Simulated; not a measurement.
# ErInO3: the cost of one run

Method: DFT PBE, scalar-relativistic, plane waves, PAW; 4f electrons in the core of a trivalent norm-conserving potential.

**1. The system as given**

Symmetry: Pm-3m, No. 221, cubic system. The conventional cell has a = 4.245 Å, b = 4.245 Å, c = 4.245 Å, α = 90.00°, β = 90.00°, γ = 90.00°. Around Er (site symmetry m-3m) lie 6 O at 2.12 Å. In (site symmetry m-3m) is surrounded by 12 O at 3.00 Å. O (site symmetry 4/mmm) has 2 Er at 2.12 Å and 4 In at 3.00 Å in its first shell of neighbours.

As a file:

```cif
data_structure
_symmetry_space_group_name_H-M 'Pm-3m'
_symmetry_Int_Tables_number 221
_cell_length_a 4.2448
_cell_length_b 4.2448
_cell_length_c 4.2448
_cell_angle_alpha 90.000
_cell_angle_beta 90.000
_cell_angle_gamma 90.000
_cell_volume 76.48
loop_
_atom_site_label
_atom_site_type_symbol
_atom_site_symmetry_multiplicity
_atom_site_Wyckoff_symbol
_atom_site_fract_x
_atom_site_fract_y
_atom_site_fract_z
_atom_site_occupancy
Er1 Er 1 b 0.50000 0.50000 0.50000 1
In1 In 1 a 0.00000 0.00000 0.00000 1
O1 O 3 c 0.50000 0.00000 0.50000 1
```

The cell is invented: species swapped into a database cell of CsCaH3 (Pm-3m, No. 221), with In on the Cs sites, Er on the Ca sites and O on the H sites. Lengths come from tabulated atomic sizes and are only a guess.

**2. The guess as it stands, on a coarse mesh**

Contents of input.yaml:

```yaml
crystal:
  lattice:
    - [4.24479948, 0.0, 0.0]
    - [0.0, 4.24479948, 0.0]
    - [0.0, 0.0, 4.24479948]
  atoms:
    - { symbol: Er, position: [0.5, 0.5, 0.5] }
    - { symbol: In, position: [0.0, 0.0, 0.0] }
    - { symbol: O, position: [0.5, 0.0, 0.5] }
    - { symbol: O, position: [0.0, 0.5, 0.5] }
    - { symbol: O, position: [0.5, 0.5, 0.0] }
basis:
  ecutwfc: 770
kpoints:
  mp_grid: { grid: [4, 4, 4] }
hamiltonian:
  xc: pbe
  pseudopotentials:
    kind: paw
    paw: { Er: "pseudopotentials/pbe/nc/lanthanide_3plus/Er.nc.paw" }
scf:
  occupations: { method: gaussian, width: 0.1 }
  lower_state_search: "off"
output:
  forces: true
  stress: true
  eigenvalues: true
```

Run with:

```console
$ dft run input.yaml --threads 1 --pin off --max-ram 2560MiB --backend cpu --events-out ev --progress --plain --runs-dir out
```

**Question.** How long does this run take on 1 thread of AMD EPYC (Zen 3), shared host, and how much memory does it need?

About 8.1 s, with a peak of 0.39 GiB.
